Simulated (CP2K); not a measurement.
# doublet GeH3Br− at 4 levels

Aim: a comparison of 4 runs (AM1, PM3, PM6, GFN2-xTB) of doublet GeH3Br−. 

The results are computed with CP2K 2026.2.

6 further runs of the same task are left out: 3 that didn't finish, 3 set aside as unsound or not needed.

## (1) The molecule

GeH3Br−: 5 atoms, total charge -1, spin state doublet. As SMILES of the parent species, `[GeH3][Br]`. The coordinates come from a PBE0-D4/def2-TZVP relaxation. That shape belongs to the parent species and isn't relaxed for this state.

Bond lengths: Ge1–Br2 2.309 Å, Ge1–H3 1.532 Å, Ge1–H4 1.532 Å, Ge1–H5 1.532 Å. Angles: Br2–Ge1–H3 107.2°, Br2–Ge1–H4 107.2°, Br2–Ge1–H5 107.2°, H3–Ge1–H4 111.7°, H3–Ge1–H5 111.7°, H4–Ge1–H5 111.7°.

## (2) A single-point energy at AM1 (run 1)

mol.inp reads:

```
&FORCE_EVAL
  METHOD Quickstep
  &DFT
    CHARGE -1
    MULTIPLICITY 2
    UKS T
    # Quickstep
    &QS
      METHOD AM1
      EPS_DEFAULT 1.0E-10
      &SE
        &COULOMB
          CUTOFF [angstrom] 50
          RC_RANGE [angstrom] 0
        &END
        &EXCHANGE
          CUTOFF [angstrom] 50
          RC_RANGE [angstrom] 0
        &END
      &END
    &END
    &POISSON
      PERIODIC NONE
      POISSON_SOLVER ANALYTIC
    &END
    &SCF
      SCF_GUESS ATOMIC
      EPS_SCF 1.0E-06
      MAX_SCF 100
      ADDED_MOS 8
      &DIAGONALIZATION
        ALGORITHM STANDARD
      &END
      &MIXING
        METHOD DIRECT_P_MIXING
        ALPHA 0.4
      &END
    &END
    &PRINT
      &MOMENTS
        PERIODIC F
        REFERENCE COM
        MAX_MOMENT 1
      &END
      &MO ON
        ENERGIES T
        OCCUPATION_NUMBERS T
        NDIGITS 6
        &EACH
          QS_SCF 0
        &END
        ADD_LAST NUMERIC
      &END
      &HIRSHFELD OFF
      &END
    &END
  &END
  # structure
  &SUBSYS
    # vacuum box
    &CELL
      ABC 13 12.4 12.7
      PERIODIC NONE
    &END
    &COORD
      Ge     0.139040     0.013690    -0.129150
      Br    -1.548450    -0.152490     1.438270
      H      0.128210     1.452190    -0.655100
      H     -0.172230    -0.995930    -1.238090
      H      1.453450    -0.317450     0.584070
    &END
    &TOPOLOGY
      &CENTER_COORDINATES
      &END
    &END
  &END
&END

&GLOBAL
  PROJECT_NAME mol
  RUN_TYPE ENERGY
  PRINT_LEVEL MEDIUM
&END
```

Started as:

```
OMP_NUM_THREADS=1 cp2k.psmp -i mol.inp -o mol.out
```

The program printed:

```text
CP2K| version string:                                       CP2K version 2026.2
[...]
 GLOBAL| Method name                                                        CP2K
[...]
 GLOBAL| Run type                                                         ENERGY
[...]
 *** WARNING in qs_environment.F:2191 :: More ADDED_MOs requested for beta ***
 *** spin than available.                                                  ***
 *** WARNING in qs_environment.F:2210 :: More added MOs requested than     ***
 *** available. The full set of unoccupied MOs will be used. Use           ***
 *** 'ADDED_MOS -1' to always use all available MOs and to get rid of this ***
[...]
                             - Atoms:                                          5
[...]
                             - Spherical basis functions:                     11
[...]
 Number of electrons:                                                          8
[...]
     1 P_Mix/Diag. 0.40E+00    0.0     0.39975303       -16.1312106585 -1.61E+01
[...]
    23 DIIS/Diag.  0.12E-06    0.0     0.00000057       -17.5810034933 -3.31E-12
  *** SCF run converged in    23 steps ***
  Core-core repulsion energy [eV]:                            356.35725843566223
  Core Hamiltonian energy [eV]:                              -805.22154525411122
  Two-electron integral energy [eV]:                          -59.07829564140971
  Electronic energy [eV]:                                    -834.76069307481600
  Total energy [eV]:                                         -478.40343463915377
  Atomic reference energy [eV]:                               477.03068321763539
  Heat of formation [kcal/mol]:                               -31.65640232536347
[...]
 SE_DIPOLE| Moment [Debye]         -0.15935675      -0.01568739       0.14801226
 SE_DIPOLE| Derivative [a.u.]       0.00000000       0.00000000       0.00000000
 ENERGY| Total FORCE_EVAL ( QS ) energy [hartree]            -17.581003493282005
[...]
```

Run time: 0.24 s. Hardware: 1 thread of Arm Neoverse V2, shared host.

## (3) A single-point energy at PM3 (run 2)

molecule.pdb reads:

```
HETATM    1 Ge   MOL A   1       0.139   0.014  -0.129  1.00  0.00          GE
HETATM    2 Br   MOL A   1      -1.548  -0.152   1.438  1.00  0.00          BR
HETATM    3 H    MOL A   1       0.128   1.452  -0.655  1.00  0.00           H
HETATM    4 H    MOL A   1      -0.172  -0.996  -1.238  1.00  0.00           H
HETATM    5 H    MOL A   1       1.453  -0.317   0.584  1.00  0.00           H
END
```

calc.inp reads:

```
&GLOBAL
  PROJECT calc
  RUN_TYPE ENERGY
  PRINT_LEVEL MEDIUM
&END

&FORCE_EVAL
  METHOD Quickstep
  &DFT
    CHARGE -1
    MULTIPLICITY 2
    LSD T
    &QS
      METHOD PM3
      EPS_DEFAULT 1.0E-10
      &SE
        &COULOMB
          CUTOFF [angstrom] 50
          RC_RANGE [angstrom] 0
        &END
        &EXCHANGE
          CUTOFF [angstrom] 50
          RC_RANGE [angstrom] 0
        &END
      &END
    &END
    &POISSON
      PERIODIC NONE
      POISSON_SOLVER ANALYTIC
    &END
    &SCF
      SCF_GUESS ATOMIC
      EPS_SCF 1.0E-07
      MAX_SCF 80
      ADDED_MOS 8
      &DIAGONALIZATION
        ALGORITHM STANDARD
      &END
      &MIXING
        METHOD DIRECT_P_MIXING
        ALPHA 0.4
      &END
    &END
    &PRINT
      &MOMENTS
        PERIODIC F
        REFERENCE COM
        MAX_MOMENT 1
      &END
      &MO ON
        ENERGIES T
        OCCUPATION_NUMBERS T
        NDIGITS 6
        &EACH
          QS_SCF 0
        &END
        ADD_LAST NUMERIC
      &END
      &HIRSHFELD OFF
      &END
    &END
  &END
  &SUBSYS
    &CELL
      ABC [angstrom] 11 10.4 10.7
      PERIODIC NONE
    &END
    &TOPOLOGY
      COORD_FILE_NAME molecule.pdb
      COORD_FILE_FORMAT PDB
      CONN_FILE_FORMAT OFF
      &CENTER_COORDINATES
      &END
    &END
  &END
&END
```

Started as:

```
OMP_NUM_THREADS=1 cp2k.psmp calc.inp > calc.out
```

The program printed:

```text
CP2K| version string:                                       CP2K version 2026.2
[...]
 GLOBAL| Method name                                                        CP2K
[...]
 GLOBAL| Run type                                                         ENERGY
[...]
 *** WARNING in qs_environment.F:2191 :: More ADDED_MOs requested for beta ***
 *** spin than available.                                                  ***
 *** WARNING in qs_environment.F:2210 :: More added MOs requested than     ***
 *** available. The full set of unoccupied MOs will be used. Use           ***
 *** 'ADDED_MOS -1' to always use all available MOs and to get rid of this ***
[...]
                             - Atoms:                                          5
[...]
                             - Spherical basis functions:                     11
[...]
 Number of electrons:                                                          8
[...]
     1 P_Mix/Diag. 0.40E+00    0.0     0.38564539       -16.5126271161 -1.65E+01
[...]
    25 DIIS/Diag.  0.87E-07    0.0     0.00000007       -17.9931637074 -2.34E-13
  *** SCF run converged in    25 steps ***
  Core-core repulsion energy [eV]:                            325.52912296197246
  Core Hamiltonian energy [eV]:                              -838.40833536762909
  Two-electron integral energy [eV]:                           46.52065594146409
  Electronic energy [eV]:                                    -815.14800739689701
  Total energy [eV]:                                         -489.61888443492461
  Atomic reference energy [eV]:                               487.59417281763541
  Heat of formation [kcal/mol]:                               -46.69096279561627
[...]
 SE_DIPOLE| Moment [Debye]         -0.51375624      -0.05037824       0.47743147
 SE_DIPOLE| Derivative [a.u.]       0.00000000       0.00000000       0.00000000
 ENERGY| Total FORCE_EVAL ( QS ) energy [hartree]            -17.993163707363458
[...]
```

It took 0.24 s on 1 thread of Arm Neoverse V2, shared host.

Run 3 isn't shown in full; the table further down has it.

## (4) The energy at GFN2-xTB (run 4)

calc.inp reads:

```
&GLOBAL
    PROJECT_NAME calc
    RUN_TYPE ENERGY
    PRINT_LEVEL MEDIUM
&END GLOBAL
&FORCE_EVAL
    METHOD Quickstep
    &DFT
        CHARGE -1
        MULTIPLICITY 2
        UKS T
        &QS
            METHOD XTB
            EPS_DEFAULT 1.0E-10
            &XTB
                GFN_TYPE TBLITE
                &TBLITE
                    METHOD GFN2
                &END TBLITE
                CHECK_ATOMIC_CHARGES F
            &END XTB
        &END QS
        &POISSON
            PERIODIC NONE
            POISSON_SOLVER ANALYTIC
        &END POISSON
        &SCF
            SCF_GUESS ATOMIC
            EPS_SCF 1.0E-07
            MAX_SCF 150
            ADDED_MOS 4
            &DIAGONALIZATION
                ALGORITHM STANDARD
            &END DIAGONALIZATION
            &MIXING
                METHOD DIRECT_P_MIXING
                ALPHA 0.4
            &END MIXING
            &SMEAR ON
                METHOD FERMI_DIRAC
                ELECTRONIC_TEMPERATURE [K] 300
                FIXED_MAGNETIC_MOMENT 1.0
            &END SMEAR
        &END SCF
        &PRINT
            &MOMENTS
                PERIODIC F
                REFERENCE COM
                MAX_MOMENT 1
            &END MOMENTS
            &MO ON
                ENERGIES T
                OCCUPATION_NUMBERS T
                NDIGITS 6
                &EACH
                    QS_SCF 0
                &END EACH
                ADD_LAST NUMERIC
            &END MO
            &HIRSHFELD OFF
            &END HIRSHFELD
        &END PRINT
    &END DFT
    &SUBSYS
        &CELL
            ABC 19 18.4 18.7
            PERIODIC NONE
        &END CELL
        &COORD
            Ge     0.139040     0.013690    -0.129150
            Br    -1.548450    -0.152490     1.438270
            H      0.128210     1.452190    -0.655100
            H     -0.172230    -0.995930    -1.238090
            H      1.453450    -0.317450     0.584070
        &END COORD
        &TOPOLOGY
            &CENTER_COORDINATES
            &END CENTER_COORDINATES
        &END TOPOLOGY
    &END SUBSYS
&END FORCE_EVAL
```

Started as:

```
OMP_NUM_THREADS=1 cp2k.psmp -i calc.inp -o calc.out
```

The program printed:

```text
CP2K| version string:                                       CP2K version 2026.2
[...]
 GLOBAL| Method name                                                        CP2K
[...]
 GLOBAL| Run type                                                         ENERGY
[...]
                             - Atoms:                                          5
[...]
                             - Spherical basis functions:                     21
[...]
 Number of electrons:                                                          8
[...]
  *** SCF run converged in    18 steps ***
[...]
  Fermi energy:                                                 0.03225411073002
[...]
 TB_DIPOLE| Moment [Debye]         -0.84978144      -0.08375044       0.78925726
 TB_DIPOLE| Derivative [a.u.]       0.00000000       0.00000000       0.00000000
[...]
 ENERGY| Total FORCE_EVAL ( QS ) energy [hartree]             -7.663021927259740
[...]
```

Wall time 0.24 s (1 thread of Arm Neoverse V2, shared host).

## (5) The series

| run | level | SCF convergence threshold | iteration cap | energy (Eh) | HOMO energy (eV) | LUMO energy (eV) | heat of formation (kcal/mol) | wall time |
| --- | --- | --- | --- | --- | --- | --- | --- | --- |
| 1 | AM1 | 1e-06 | 100 | -17.581003 | -1.61 | 6.21 | -31.7 | 0.24 s |
| 2 | PM3 | 1e-07 | 80 | -17.993164 | -2.68 | 4.90 | -46.7 | 0.24 s |
| 3 | PM6 | 1e-06 | 30 | -12.888332 | – | – | -35.0 | 0.6 s |
| 4 | GFN2-xTB | 1e-07 | 150 | -7.663022 | 0.75 | 1.08 | – | 0.24 s |

## (6) What came out

| quantity | value |
| --- | --- |
| run 4: total energy | -7.66302 Eh |
| run 4: HOMO energy (highest over α and β) | 0.75 eV |
| run 4: LUMO energy (lowest over α and β) | 1.08 eV |
| run 4: dispersion energy | -9.75 kJ/mol |

Force-field and semi-empirical energies have zeros of their own, so their totals don't compare. All runs together took 1.3 s, the longest 0.6 s.
